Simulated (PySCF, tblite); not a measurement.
# C6H11FO: geometry, infrared bands and NMR shifts

Wanted: the infrared bands and NMR shifts of C6H11FO (`CCOC1(F)CCC1`), by calculation.

Programs: tblite 0.8.0 and PySCF 2.14.0, with density-fitted response routines of our own. Each step states its level of theory. These are calculated values for one molecule in the gas phase, unless marked as measured. Atoms are numbered from 0 throughout.

## (1) The starting structure

19 atoms, charge 0, multiplicity 1; geometry from: force field or distance geometry start.

Bonds of the start (Å): C0–C1 1.51, C1–O2 1.44, O2–C3 1.44, C3–F4 1.34, C3–C5 1.56, C5–C6 1.54, C6–C7 1.54, C7–C3 1.57, C0–H8 1.10, C0–H9 1.09, C0–H10 1.10, C1–H11 1.10, C1–H12 1.08, C5–H13 1.09, C5–H14 1.09, C6–H15 1.08, C6–H16 1.10, C7–H17 1.08, C7–H18 1.10.

## (2) Geometry optimisation with GFN2-xTB

The job: settings as JSON, then the geometry in Å.

```
{"job": {"kind": "relax", "xc": "GFN2-xTB", "basis": "xTB"}, "charge": 0, "multiplicity": 1}
C     -2.993100    -0.402300     0.538300
C     -1.815900    -0.126200    -0.367800
O     -0.714100     0.300900     0.453500
C      0.524400     0.511700    -0.259300
F      0.347500     1.253400    -1.358700
C      1.360700    -0.787400    -0.475100
C      2.615800     0.038800    -0.120400
C      1.696400     0.992600     0.663600
H     -3.275100     0.500800     1.092800
H     -2.762900    -1.166500     1.287500
H     -3.865800    -0.737300    -0.046800
H     -1.534400    -1.047000    -0.891900
H     -2.062800     0.650300    -1.076000
H      1.146300    -1.594900     0.231400
H      1.347000    -1.180100    -1.486900
H      3.094000     0.502100    -0.972100
H      3.373500    -0.478400     0.480600
H      1.941500     2.042800     0.575800
H      1.567300     0.735900     1.724100
```

Launch:

```console
> OMP_NUM_THREADS=1 python probes_run.py task.json out
```

The driver reads the jobs from task.json and runs them one after another.

What it wrote:

```text
step      E/eV     max force
  0    -741.24300    3.498
  1    -741.42950    0.994
  2    -741.46893    0.529
  3    -741.48678    0.384
  4    -741.49772    0.231
  5    -741.50168    0.201
  6    -741.50568    0.202
  7    -741.51078    0.251
  8    -741.51636    0.244
  9    -741.52033    0.129
 10    -741.52299    0.098
 11    -741.52476    0.114
 12    -741.52609    0.119
 13    -741.52721    0.088
 14    -741.52824    0.073
 15    -741.52933    0.088
 16    -741.53048    0.089
 17    -741.53172    0.087
 18    -741.53324    0.106
 19    -741.53510    0.145
 20    -741.53710    0.148
 21    -741.53901    0.106
 22    -741.54098    0.095
 23    -741.54359    0.161
 24    -741.54735    0.218
 25    -741.55140    0.194
 26    -741.55469    0.129
 27    -741.55742    0.125
 28    -741.55998    0.180
 29    -741.56294    0.200
 30    -741.56564    0.134
 31    -741.56742    0.093
 32    -741.56847    0.077
 33    -741.56928    0.106
 34    -741.57011    0.080
 35    -741.57074    0.049
 36    -741.57116    0.052
 37    -741.57146    0.056
 38    -741.57204    0.053
 39    -741.57248    0.041
 40    -741.57280    0.046
 41    -741.57306    0.047
 42    -741.57340    0.045
 43    -741.57378    0.043
 44    -741.57415    0.040
 45    -741.57449    0.043
 46    -741.57486    0.065
 47    -741.57526    0.070
 48    -741.57576    0.053
 49    -741.57625    0.055
 50    -741.57671    0.048
 51    -741.57708    0.046
 52    -741.57763    0.049
 53    -741.57797    0.035
 54    -741.57818    0.034
 55    -741.57834    0.032
 56    -741.57855    0.032
 57    -741.57878    0.030
 58    -741.57895    0.025
 59    -741.57905    0.020
 60    -741.57911    0.022
 61    -741.57918    0.021
 62    -741.57925    0.015
 63    -741.57929    0.015
 64    -741.57933    0.013
 65    -741.57936    0.013
 66    -741.57940    0.012
 67    -741.57942    0.011
 68    -741.57944    0.011
 69    -741.57946    0.009
```

Step by step: (not every step is listed)

| step | energy from step 0 (eV) | largest force (eV/Å) |
| --- | --- | --- |
| 0 | 0.0000 | 3.4980 |
| 1 | -0.1865 | 0.9940 |
| 2 | -0.2259 | 0.5291 |
| 3 | -0.2438 | 0.3840 |
| 4 | -0.2547 | 0.2315 |
| 5 | -0.2587 | 0.2009 |
| 6 | -0.2627 | 0.2017 |
| 7 | -0.2678 | 0.2507 |
| 8 | -0.2734 | 0.2443 |
| 13 | -0.2842 | 0.0880 |
| 18 | -0.2902 | 0.1063 |
| 23 | -0.3006 | 0.1612 |
| 28 | -0.3170 | 0.1799 |
| 33 | -0.3263 | 0.1061 |
| 38 | -0.3290 | 0.0533 |
| 43 | -0.3308 | 0.0433 |
| 48 | -0.3328 | 0.0525 |
| 53 | -0.3350 | 0.0352 |
| 58 | -0.3359 | 0.0250 |
| 63 | -0.3363 | 0.0149 |
| 64 | -0.3363 | 0.0133 |
| 65 | -0.3364 | 0.0130 |
| 66 | -0.3364 | 0.0121 |
| 67 | -0.3364 | 0.0107 |
| 68 | -0.3364 | 0.0107 |
| 69 | -0.3365 | 0.0095 |

Close pairs (by a distance rule), those that changed most:

| bond | before (Å) | after (Å) | change (Å) |
| --- | --- | --- | --- |
| O2–C3 | 1.444 | 1.367 | -0.077 |
| C3–F4 | 1.338 | 1.397 | +0.059 |
| C3–C7 | 1.567 | 1.534 | -0.034 |
| C3–C5 | 1.560 | 1.543 | -0.017 |
| C1–H12 | 1.080 | 1.097 | +0.017 |
| C0–H10 | 1.103 | 1.086 | -0.017 |
| C1–O2 | 1.439 | 1.426 | -0.013 |
| C7–H18 | 1.099 | 1.086 | -0.013 |

The end geometry stands in the next job.

## (3) Harmonic vibrations with GFN2-xTB

The job: settings as JSON, then the geometry in Å.

```
{"job": {"kind": "ir", "xc": "GFN2-xTB", "basis": "xTB"}, "charge": 0, "multiplicity": 1}
C     -2.902991    -0.424327     0.647856
C     -1.737483    -0.230855    -0.305294
O     -0.669179     0.366435     0.426609
C      0.490766     0.562475    -0.269894
F      0.236516     1.416326    -1.345661
C      1.323179    -0.653896    -0.724901
C      2.521818    -0.106894     0.070822
C      1.659771     1.056361     0.591154
H     -3.196219     0.533253     1.067799
H     -2.613108    -1.083962     1.460868
H     -3.746274    -0.856483     0.117232
H     -1.411565    -1.194615    -0.719876
H     -2.021873     0.426245    -1.136185
H      0.930509    -1.596287    -0.350513
H      1.459368    -0.712155    -1.801919
H      3.351159     0.211997    -0.555414
H      2.892974    -0.775271     0.843316
H      2.000168     2.053305     0.326135
H      1.422661     1.017599     1.650404
```

What it wrote:

```text
mode    cm-1     km/mol
  1      36.7      0.09
  2      55.8      0.41
  3     113.1      6.07
  4     159.5      2.13
  5     204.2      1.08
  6     309.0      1.39
  7     320.8      3.79
  8     398.6      0.79
  9     431.4     14.96
 10     503.7     11.17
 11     698.0     12.84
 12     764.7      1.42
 13     806.4      3.07
 14     834.9      1.35
 15     851.4     65.05
 16     877.9     16.49
 17     945.6     19.34
 18    1024.9      1.01
 19    1035.7      3.45
 20    1038.7      5.60
 21    1086.2     38.58
 22    1098.1     27.29
 23    1113.0     66.20
 24    1147.8     13.04
 25    1157.6     72.77
 26    1175.9     28.47
 27    1184.2     13.36
 28    1202.4     96.33
 29    1230.7      0.85
 30    1253.7      0.85
 31    1254.1      0.31
 32    1284.6    135.39
 33    1341.8      0.42
 34    1399.6      5.45
 35    1438.9      4.69
 36    1442.8      0.36
 37    1472.9      2.73
 38    1477.9      1.20
 39    1485.2      1.15
 40    1493.3      3.75
 41    2882.8     52.64
 42    2918.9     35.61
 43    3013.4      1.21
 44    3024.0     20.68
 45    3028.7     30.47
 46    3029.9     20.41
 47    3038.3     20.05
 48    3043.8     39.02
 49    3050.7     21.30
 50    3052.7     31.39
 51    3059.2     20.52
```

Which atoms move in the most intense modes:

| cm⁻¹ | km/mol | atoms |
| --- | --- | --- |
| 851 | 65.0 | C3 16 %, F4 15 %, C7 14 %, C5 12 % |
| 1086 | 38.6 | C1 39 %, C0 23 % |
| 1113 | 66.2 | C3 35 %, C5 11 % |
| 1158 | 72.8 | C3 28 %, C1 16 % |
| 1202 | 96.3 | C3 28 %, H14 23 %, H17 16 % |
| 1285 | 135.4 | C3 33 %, C7 14 %, C5 12 %, H13 12 % |
| 2883 | 52.6 | H11 80 %, H12 11 % |
| 3044 | 39.0 | H18 60 %, H17 13 % |

## (4) Shielding tensors: PBE0/pcSseg-1

The job, as its differences from that of step 3:

```diff
@@ -1,2 +1,2 @@
-{"job": {"kind": "ir", "xc": "GFN2-xTB", "basis": "xTB"}, "charge": 0, "multiplicity": 1}
+{"job": {"kind": "nmr", "xc": "PBE0", "basis": "pcSseg-1"}, "charge": 0, "multiplicity": 1}
 C     -2.902991    -0.424327     0.647856
```

Level: GIAO PBE0/pcSseg-1 NMR shielding, non-relativistic, gas phase.

What it wrote:

```text
coarse grid: 15512 points
cycle   1  E = -409.6256383588  dE =  1.006e+00  |g| = 7.515e-01  |ddm| = 3.755e+00
cycle   2  E = -409.5577404688  dE =  6.790e-02  |g| = 1.010e+00  |ddm| = 1.162e+00
cycle   3  E = -409.7301922320  dE = -1.725e-01  |g| = 8.050e-02  |ddm| = 6.760e-01
cycle   4  E = -409.7312468235  dE = -1.055e-03  |g| = 3.820e-02  |ddm| = 7.992e-02
cycle   5  E = -409.7315627922  dE = -3.160e-04  |g| = 5.649e-03  |ddm| = 3.084e-02
cycle   6  E = -409.7315673679  dE = -4.576e-06  |g| = 3.067e-03  |ddm| = 6.514e-03
final grid: 149152 points
cycle   7  E = -409.7995666502  dE = -4.312e-05  |g| = 1.372e-02  |ddm| = 3.147e-02
cycle   8  E = -409.7995278872  dE =  3.876e-05  |g| = 2.020e-02  |ddm| = 2.129e-02
cycle   9  E = -409.7996024016  dE = -7.451e-05  |g| = 1.364e-03  |ddm| = 1.315e-02
cycle  10  E = -409.7996027991  dE = -3.975e-07  |g| = 2.939e-04  |ddm| = 1.336e-03
cycle  11  E = -409.7996028142  dE = -1.505e-08  |g| = 1.136e-04  |ddm| = 2.788e-04
cycle  12  E = -409.7996028159  dE = -1.730e-09  |g| = 3.253e-05  |ddm| = 8.078e-05
cycle  13  E = -409.7996028161  dE = -1.704e-10  |g| = 4.831e-06  |ddm| = 2.533e-05
converged SCF energy = -409.7996028161

GIAO shielding tensors (ppm)
atom      isotropic    diamagn.    paramagn.     s11        s22        s33       span
  0 C      169.678     246.803     -77.125    155.026    167.821    186.187     31.161
  1 C      126.451     246.037    -119.586     97.616    114.440    167.298     69.682
  2 O      215.600     400.737    -185.137    157.430    215.155    274.214    116.785
  3 C       68.911     240.695    -171.784     49.350     52.317    105.067     55.717
  4 F      294.427     478.616    -184.189    220.840    289.292    373.149    152.308
  5 C      152.191     252.281    -100.090    133.890    145.207    177.474     43.584
  6 C      177.122     252.250     -75.128    166.074    181.543    183.750     17.676
  7 C      148.853     250.880    -102.027    131.355    136.714    178.490     47.135
  8 H       30.266      29.103       1.163     26.186     28.580     36.030      9.844
  9 H       30.382      29.916       0.466     26.250     28.848     36.047      9.796
 10 H       30.690      27.229       3.461     26.621     27.735     37.713     11.091
 11 H       28.150      32.338      -4.189     23.294     29.389     31.766      8.471
 12 H       27.812      31.212      -3.400     22.122     29.078     32.237     10.115
 13 H       29.239      32.539      -3.300     25.209     29.333     33.176      7.967
 14 H       29.225      31.291      -2.066     25.699     27.896     34.080      8.380
 15 H       29.879      29.335       0.544     26.411     26.883     36.343      9.931
 16 H       30.041      29.827       0.215     26.335     27.218     36.571     10.237
 17 H       29.065      30.164      -1.099     25.752     27.357     34.087      8.334
 18 H       29.193      31.101      -1.908     25.901     28.205     33.472      7.571
```

Run time: 65 s. Hardware: 1 thread of Arm Neoverse N1, shared host; peak memory 0.85 GiB.

Shifts follow as δ = σ(reference) − σ, with reference shieldings (ppm) from runs at the same level and on the same kind of geometry: ¹H TMS 31.72, ¹³C TMS 186.9, ¹⁹F CFCl3 170.9, ¹⁷O H2O 336.1. The references are single molecules in the gas phase, so shifts against H2O, NH3, PH3, H3PO4 or CFCl3 are not on the usual liquid scales and can be off by tens of ppm. Atoms listed in one row are averaged.

| atoms | environment | σ (ppm) | δ (ppm) | δ scaled to CDCl3 |
| --- | --- | --- | --- | --- |
| C3 | fully substituted sp3 carbon bonded to F and O | 68.9 | 118.0 | 113.3 |
| C1 | sp3 CH2 bonded to O | 126.5 | 60.5 | 57.1 |
| C5, C7 | sp3 CH2 in a ring | 150.5 | 36.4 | 33.6 |
| C0 | methyl carbon | 169.7 | 17.2 | 14.9 |
| C6 | sp3 CH2 in a ring | 177.1 | 9.8 | 7.7 |
| H11, H12 | hydrogen on an sp3 CH2 bonded to O | 27.98 | 3.74 | 3.63 |
| H14, H17 | hydrogen on an sp3 CH2 in a ring | 29.15 | 2.57 | 2.53 |
| H13, H18 | hydrogen on an sp3 CH2 in a ring | 29.22 | 2.50 | 2.46 |
| H15 | hydrogen on an sp3 CH2 in a ring | 29.88 | 1.84 | 1.84 |
| H16 | hydrogen on an sp3 CH2 in a ring | 30.04 | 1.68 | 1.69 |
| H8, H9, H10 | hydrogen on a methyl carbon | 30.45 | 1.27 | 1.30 |
| O2 | ether oxygen | 215.6 | 120.5 | – |
| F4 | fluorine on an sp3 carbon | 294.4 | -123.5 | – |

The scaled column applies a straight-line fit of computed shieldings to shifts measured in CDCl3, and one for carbons that bear F (root-mean-square error 0.16 ppm for H, 1.9 ppm for C).

The run also stored atomic charges by several schemes (e):

| atoms | Mulliken | IAO | Hirshfeld | ESP fit |
| --- | --- | --- | --- | --- |
| C0 | -0.27 | -0.42 | -0.12 | -0.33 |
| C1 | 0.00 | -0.05 | 0.00 | 0.48 |
| O2 | -0.50 | -0.38 | -0.13 | -0.57 |
| C3 | 0.28 | 0.48 | 0.17 | 0.75 |
| F4 | -0.34 | -0.34 | -0.13 | -0.33 |
| C5, C7 | -0.13 | -0.30 | -0.09 | -0.31 |
| C6 | -0.25 | -0.27 | -0.07 | 0.04 |

Mayer bond orders: C0–C1 1.08, C1–O2 0.87, O2–C3 1.00, C3–F4 0.85, C3–C5 1.00, C5–C6 1.06, C6–C7 1.06, C7–C3 1.00.

Ring of atoms C3, C5, C6, C7: NICS(0) 0.0, NICS(1) -0.6, NICS(1)zz 2.7 ppm (means of both faces).

Orbitals, density, ELF and potential are computed afterwards from the orbital file.

Frontier orbitals at PBE0/pcSseg-1, with the share of their density that lies nearest to each atom:

| orbital | energy (eV) | lies on |
| --- | --- | --- |
| HOMO | -7.83 | O2 46 %; C5 11 %; C3 8 % |
| LUMO | 1.49 | H13 21 %; H11, H16 about 13 % each; H9, H18 about 8 % each |

ELF in a plane through or near 8 of the atoms.

Ten even steps from ' ' (0.00) to '@' (1.00):
```
                                                        
                                                        
                                                        
                                                        
                ....----..            ::++==            
              ..==++****--  ..--::  ..%%@@@@**          
              ..++**++**::  ++##**..::@@@@@@%%..        
              ..==--==**++..##@@%%..::@@@@@@##..        
          ..::::**##::%%##==**==##::--##%%%%--          
        --%%%%##**%%==++--++##==%%==%%++::**##**..      
        ##@@@@@@**++++##%%**--==++..##%%##@@@@@@##      
        **@@@@@@**##==..##++  ::%%##**==++@@@@@@##      
        ::%%%%++::++::====--  ++@@@@##....%%@@@@--      
          ....    ==%%##++--  **@@@@%%    ..++::        
                  ++%%##--..  --@@@@##                  
                  --**==..      ==**::                  
                    ..                                  
                                                        
                                                        
                                                        
```
The map spans 12.8 Å across and 8.8 Å up, centred on the molecule. Atoms in the plane (x, y in Å): C1 (1.7, -0.3), O2 (0.6, 0.6), C5 (-1.3, -1.0), C7 (-1.7, 1.1), H8 (3.2, 1.3), H10 (3.8, -0.4), H11 (1.5, -1.3), H15 (-3.4, -0.4).

On the surface of density 0.002 e/bohr³ the electrostatic potential runs from -1.23 V near O2 to 0.73 V near H13.

## (5) Outcome

```
                                                               quantity                                   value
                              strongest single infrared mode (GFN2-xTB)                   1285 cm⁻¹, 135 km/mol
                                           zero-point energy (GFN2-xTB)                          100.5 kcal/mol
¹³C shifts against TMS (PBE0/pcSseg-1, means over atoms taken as alike)        118.0, 60.5, 36.4, 17.2, 9.8 ppm
 ¹H shifts against TMS (PBE0/pcSseg-1, means over atoms taken as alike)  3.74, 2.57, 2.50, 1.84, 1.68, 1.27 ppm
                                 ¹⁷O shifts against H2O (PBE0/pcSseg-1)                               120.5 ppm
                               ¹⁹F shifts against CFCl3 (PBE0/pcSseg-1)                              -123.5 ppm
                                  surface potential, least and greatest                      -1.23 V and 0.73 V
```

In words: Relaxing lowered the energy by 0.336 eV in 69 steps; the close pair that moved most is O2–C3, from 1.444 to 1.367 Å. All 51 modes are real, so the xTB geometry is a minimum. The strongest single mode, at 1285 cm⁻¹, has its largest shares on C3, C7, C5 and H13 (the list is cut at 4 atoms). GFN2-xTB is a fitted tight-binding method: band positions and strengths are rough. Its intensities can rank the bands wrongly. The most deshielded hydrogen is H11, H12 (mean) (hydrogen on an sp3 CH2 bonded to O), at 3.74 ppm: its carbon carries O, which withdraws density. At PBE0/pcSseg-1: The largest span, 152 ppm, is at F4, where the paramagnetic term is -184 ppm.
